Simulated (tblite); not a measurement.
# C3H10NP (SMILES CP(C)(C)=N): GFN1-xTB

Aim: the electronic atomisation energy of C3H10NP at GFN1-xTB, from 5 runs. 

The results are computed with tblite 0.8.0.

18 further runs of the same task are left out: 18 set aside as unsound or not needed.

**1. The system as given**

The species is C3H10NP (15 atoms), meant as a singlet with charge 0. SMILES: `CP(C)(C)=N`. The shape was relaxed beforehand at GFN1-xTB.

Bond lengths: C1–P2 1.863 Å, P2–C3 1.863 Å, P2–C4 1.831 Å, P2–N5 1.567 Å, C1–H6 1.090 Å, C1–H7 1.089 Å, C1–H8 1.090 Å, C3–H9 1.090 Å, C3–H10 1.090 Å, C3–H11 1.089 Å, C4–H12 1.089 Å, C4–H13 1.090 Å, C4–H14 1.090 Å, N5–H15 1.010 Å. Some angles: C1–P2–C3 102.8°, C1–P2–C4 104.9°, C1–P2–N5 118.9°, C3–P2–C4 104.9°, C3–P2–N5 118.9°, C4–P2–N5 104.9°, P2–C1–H6 110.1°, P2–C1–H7 112.2°, P2–C1–H8 109.4°, P2–C3–H9 110.1°.

**2. The harmonic vibrations at GFN1-xTB**

File start.xyz:

```xyz
15

C     -1.663419     0.194786     0.335083
P      0.096008     0.357910    -0.254977
C      1.078147     0.157466     1.315252
C      0.416503    -1.171368    -1.209605
N      0.461400     1.527155    -1.231870
H     -1.916608     1.026548     0.992014
H     -1.830827    -0.735133     0.876649
H     -2.336486     0.225144    -0.521318
H      0.877762     0.988732     1.990792
H      2.142045     0.163903     1.079742
H      0.841658    -0.771351     1.832415
H      0.195503    -2.063042    -0.624495
H      1.461726    -1.208736    -1.516549
H     -0.198236    -1.186481    -2.109587
H      0.374824     2.494445    -0.953577
```

File calc.py:

```python
# GFN1-xTB harmonic vibrations
import json
import numpy as np
from tblite.interface import Calculator
from tblite.interface import symbols_to_numbers
from ase.data import atomic_masses

symbols = list(map(str, np.loadtxt("start.xyz", skiprows=2, usecols=0, dtype=str, ndmin=1)))
numbers = np.array(symbols_to_numbers(symbols))
positions = np.loadtxt("start.xyz", skiprows=2, usecols=(1, 2, 3), ndmin=2) / 0.52917721

calculator = Calculator("GFN1-xTB", numbers, positions, charge=0, uhf=0)
calculator.set("verbosity", 0)
calculator.set("accuracy", 0.01)
wfn = calculator.singlepoint()
h = 0.005  # bohr
n = positions.size
H, D = np.zeros((n, n)), np.zeros((n, 3))
for a in range(n):
    g, d = [], []
    for sign in (1, -1):
        x = positions.ravel().copy()
        x[a] += sign * h
        calculator.update(x.reshape(-1, 3))
        y = calculator.singlepoint()
        g.append(y.get('gradient').ravel())
        d.append(y.get('dipole'))
    H[a], D[a] = (g[0] - g[1]) / (2 * h), (d[0] - d[1]) / (2 * h)
mass = np.repeat(atomic_masses[numbers], 3)
H = (H + H.T) / 2 / np.sqrt(np.outer(mass, mass))
# project out translations and rotations
com = positions - atomic_masses[numbers] @ positions / atomic_masses[numbers].sum()
T = [np.tile(v, len(numbers)) for v in np.eye(3)] + [np.cross(com, v).ravel() for v in np.eye(3)]
U, sv, _ = np.linalg.svd((np.array(T) * np.sqrt(mass)).T)
Q = U[:, (sv > 1e-3 * sv.max()).sum():]
w, V = np.linalg.eigh(Q.T @ H @ Q)
freq = np.sign(w) * np.sqrt(np.abs(w)) * 5140.487
inten = (((Q @ V).T / np.sqrt(mass)) @ D) ** 2
inten = inten.sum(axis=1) * 974.88
print(f"E = {wfn.get('energy'):.8f} Eh, max gradient {np.abs(wfn.get('gradient')).max():.2e} Eh/bohr")
print("mode   frequency/cm^-1   IR/(km/mol)")
for i, (v, s) in enumerate(zip(freq, inten), 1):
    print(f"{i:4d} {v:14.2f} {s:14.3f}")
zpe = freq[freq > 0].sum() / 2 / 219474.63
print(f"imaginary modes: {(freq < -10).sum()}, zero-point energy {zpe:.6f} Eh = {zpe * 627.5095:.4f} kcal/mol")
out = {k: np.asarray(wfn.get(k)).tolist() for k in ("energy", "gradient", "charges", "dipole", "orbital-energies", "orbital-occupations")}
out.update(symbols=symbols, positions=(positions * 0.529177210903).tolist(), frequencies=freq.tolist(), intensities=inten.tolist(), zpe=zpe)
json.dump(out, open("results.json", "w"))
```

Launch:

```console
$ python calc.py
```

Log:

```text
E = -17.56897413 Eh, max gradient 2.55e-05 Eh/bohr
mode   frequency/cm^-1   IR/(km/mol)
   1         111.71          0.797
   2         132.46          1.663
   3         140.89          0.172
   4         200.09          0.468
   5         214.86          0.323
   6         251.75          2.607
   7         257.33         71.455
   8         302.25         24.753
   9         373.77        123.989
  10         615.21         14.180
  11         678.69        102.739
  12         721.83         45.358
  13         767.60          0.444
  14         790.72         59.261
  15         806.01         59.544
  16         844.83        101.766
  17         875.36        130.610
  18         877.24        143.018
  19         891.17        278.968
  20        1133.67        364.473
  21        1313.94         45.794
  22        1314.26         38.123
  23        1326.88         44.538
  24        1435.54          0.961
  25        1437.12          3.053
  26        1438.29          1.825
  27        1440.67          9.970
  28        1442.15          6.508
  29        1444.97         12.692
  30        3021.88          2.727
  31        3022.21          2.905
  32        3023.90          1.999
  33        3065.38          6.180
  34        3067.84          3.703
  35        3068.07         14.556
  36        3071.44          1.380
  37        3071.85          6.297
  38        3072.68         28.573
  39        3445.77          1.892
imaginary modes: 0, zero-point energy 0.124188 Eh = 77.9292 kcal/mol
```

It took 0.86 s on 1 thread of Arm Neoverse V1, shared host.

**3. The C atom: the energy at GFN1-xTB**

File job.py:

```python
import json
import numpy as np
from tblite.interface import Calculator

symbols = ["C"]
numbers = np.array([6])
positions = np.array([
    [0.000000, 0.000000, 0.000000],
]) / 0.52917721

calculator = Calculator("GFN1-xTB", numbers, positions, charge=0, uhf=2)
calculator.set("accuracy", 0.1)
calculator.add("spin-polarization", 1.0)
wfn = calculator.singlepoint()

print(f"Total energy: {wfn.get('energy') * 27.211386:.8f} eV")
eps = np.atleast_2d(wfn.get("orbital-energies")) * 27.211386
occ = np.atleast_2d(wfn.get("orbital-occupations"))
filled = occ.sum(axis=0) if eps.shape[0] == 1 else occ[0]
homo = np.nonzero(filled > 0.5)[0].max()
print(f"HOMO {eps[0, homo]:.4f} eV")
if homo + 1 < eps.shape[1]:
    print(f"LUMO {eps[0, homo + 1]:.4f} eV, gap {eps[0, homo + 1] - eps[0, homo]:.4f} eV")
mu = wfn.get("dipole") * 2.541746
print(f"dipole: {np.linalg.norm(mu):.4f} D, components " + " ".join(f"{c:.4f}" for c in mu))
q = wfn.get("charges")
print("Charges:", " ".join(f"{s}{i + 1}={c:+.4f}" for i, (s, c) in enumerate(zip(symbols, q))))
out = {k: np.asarray(wfn.get(k)).tolist() for k in ("energy", "gradient", "charges", "dipole", "orbital-energies", "orbital-occupations")}
out.update(symbols=symbols, positions=(positions * 0.529177210903).tolist())
json.dump(out, open("results.json", "w"))
```

Run the same way, it converges to -1.78467 Eh (log not shown).

**4. The H atom: the energy at GFN1-xTB**

File script.py:

```python
# GFN1-xTB single point
import json
import numpy as np
from tblite.interface import Calculator

symbols = ["H"]
numbers = np.array([1])
positions = np.array([  # bohr
    [0.000000, 0.000000, 0.000000],
])

tb = Calculator("GFN1-xTB", numbers, positions, charge=0, uhf=1)
tb.set("accuracy", 0.1)
tb.add("spin-polarization", 1.0)
wfn = tb.singlepoint()

print(f"Energy: {wfn.get('energy'):.8f} Eh")
eps = np.atleast_2d(wfn.get("orbital-energies")) * 27.211386
occ = np.atleast_2d(wfn.get("orbital-occupations"))
filled = occ.sum(axis=0) if eps.shape[0] == 1 else occ[0]
homo = np.nonzero(filled > 0.5)[0].max()
print("  MO   occupation   energy/eV")
for i in range(max(0, homo - 4), min(eps.shape[1], homo + 5)):
    print(f"{i + 1:4d} {filled[i]:10.4f} {eps[0, i]:12.4f}")
mu = wfn.get("dipole") * 2.541746
print(f"dipole: {np.linalg.norm(mu):.4f} D, components " + " ".join(f"{c:.4f}" for c in mu))
q = wfn.get("charges")
print("Charges:", " ".join(f"{s}{i + 1}={c:+.4f}" for i, (s, c) in enumerate(zip(symbols, q))))
out = {k: np.asarray(wfn.get(k)).tolist() for k in ("energy", "gradient", "charges", "dipole", "orbital-energies", "orbital-occupations")}
out.update(symbols=symbols, positions=(positions * 0.529177210903).tolist())
json.dump(out, open("results.json", "w"))
```

Run the same way, it converges to -0.43724 Eh (log not shown).

**5. The N atom: the energy at GFN1-xTB**

File input.xyz:

```xyz
1

N      0.000000     0.000000     0.000000
```

File job.py:

```python
"""GFN1-xTB single point with ASE"""
import json
import numpy as np
from ase.io import read
from tblite.ase import TBLite
from ase.units import kJ, mol as mol_
from ase.units import Debye

molecule = read("input.xyz")
start = molecule.get_positions()

molecule.calc = TBLite(
    method="GFN1-xTB",
    multiplicity=4,
    accuracy=0.1,
    spin_polarization=1.0,
)
print(f"Energy: {molecule.get_potential_energy() / (kJ / mol_):.6f} kJ/mol")
print(f"Dipole: {np.linalg.norm(molecule.get_dipole_moment()) / Debye:.4f} D")
print("Charges:", np.round(molecule.get_charges(), 4))
json.dump(dict(energy=molecule.get_potential_energy(), forces=molecule.get_forces().tolist(), dipole=molecule.get_dipole_moment().tolist(), charges=molecule.get_charges().tolist(),
               symbols=molecule.get_chemical_symbols(), start=start.tolist(), final=molecule.positions.tolist()), open("results.json", "w"))
```

Run the same way, it converges to -3.00978 Eh (log not shown).

**6. The P atom: a single-point energy at GFN1-xTB**

File calc.py:

```python
import json
import numpy as np
from tblite.interface import Calculator
from tblite.interface import symbols_to_numbers

geometry = """
P      0.000000     0.000000     0.000000
"""
lines = [l.split() for l in geometry.strip().splitlines()]
symbols = [l[0] for l in lines]
numbers = np.array(symbols_to_numbers(symbols))
positions = np.array([l[1:4] for l in lines], float) / 0.52917721

calc = Calculator("GFN1-xTB", numbers, positions, charge=0, uhf=3)
calc.set("accuracy", 0.1)
calc.add("spin-polarization", 1.0)
sp = calc.singlepoint()

print(f"Total energy: {sp.get('energy'):.8f} Eh")
eps = np.atleast_2d(sp.get("orbital-energies")) * 27.211386
occ = np.atleast_2d(sp.get("orbital-occupations"))
filled = occ.sum(axis=0) if eps.shape[0] == 1 else occ[0]
homo = np.nonzero(filled > 0.5)[0].max()
print("  MO   occupation   energy/eV")
for i in range(max(0, homo - 4), min(eps.shape[1], homo + 5)):
    print(f"{i + 1:4d} {filled[i]:10.4f} {eps[0, i]:12.4f}")
mu = sp.get("dipole") * 2.541746
print(f"Dipole moment: {np.linalg.norm(mu):.4f} D, components " + " ".join(f"{c:.4f}" for c in mu))
q = sp.get("charges")
print("Charges:", " ".join(f"{s}{i + 1}={c:+.4f}" for i, (s, c) in enumerate(zip(symbols, q))))
out = {k: np.asarray(sp.get(k)).tolist() for k in ("energy", "gradient", "charges", "dipole", "orbital-energies", "orbital-occupations")}
out.update(symbols=symbols, positions=(positions * 0.529177210903).tolist())
json.dump(out, open("results.json", "w"))
```

Launch:

```console
$ python calc.py
```

Log:

```text
------------------------------------------------------------
  cycle        total energy    energy error   density error
------------------------------------------------------------
      1     -2.488483744697  -2.4884837E+00   1.2247449E+00
      2     -2.488483744697   0.0000000E+00   7.3484692E-01
      3     -2.488483744697   0.0000000E+00   4.4086407E-05
      4     -2.488483744697   0.0000000E+00   3.0838902E-13
------------------------------------------------------------

 total:                                   0.001 sec
Total energy: -2.48848374 Eh
  MO   occupation   energy/eV
   1     1.0000     -20.1819
   2     1.0000     -10.6028
   3     1.0000     -10.6028
   4     1.0000     -10.6028
   5     0.0000      -1.6525
   6     0.0000      -1.6525
   7     0.0000      -1.6525
   8     0.0000      -1.6525
Dipole moment: 0.0000 D, components 0.0000 0.0000 0.0000
Charges: P1=+0.0000
```

Wall time 0.14 s (1 thread of Arm Neoverse V1, shared host).

**7. Summary of results**

Level: GFN1-xTB.

| quantity | value |
| --- | --- |
| molecule: total energy | -17.56897 Eh |
| molecule: dipole moment | 3.97 D |
| molecule: HOMO energy | -10.53 eV |
| molecule: LUMO energy | -4.53 eV |
| molecule: HOMO–LUMO gap | 6.00 eV |
| molecule: largest force on an atom | 0.001 eV/Å |
| molecule: lowest harmonic wavenumber | 112 cm⁻¹ |
| molecule: highest harmonic wavenumber | 3446 cm⁻¹ |
| molecule: zero-point energy | 326.1 kJ/mol |
| C atom: total energy | -1.78467 Eh |
| C atom: dipole moment | 0.00 D |
| C atom: HOMO energy (as the program lists it) | -11.29 eV |
| C atom: largest force on an atom | 0.000 eV/Å |
| H atom: total energy | -0.43724 Eh |
| H atom: dipole moment | 0.00 D |
| H atom: HOMO energy (as the program lists it) | -12.87 eV |
| H atom: largest force on an atom | 0.000 eV/Å |
| N atom: total energy | -3.00978 Eh |
| N atom: dipole moment | 0.00 D |
| N atom: largest force on an atom | 0.000 eV/Å |
| P atom: total energy | -2.48848 Eh |
| P atom: dipole moment | 0.00 D |
| P atom: HOMO energy (as the program lists it) | -10.60 eV |
| P atom: LUMO energy (as the program lists it) | -1.65 eV |
| P atom: largest force on an atom | 0.000 eV/Å |
| electronic atomisation energy | 63.791 eV |

What this shows: Taking the molecule apart into free atoms costs 63.79 eV (1471 kcal/mol), before zero-point energy and without spin-orbit coupling. Tight-binding and semi-empirical models aren't fitted to free atoms, so this value can be far from the true one. All 39 modes (molecule) are real, so the shape is a minimum at this level.
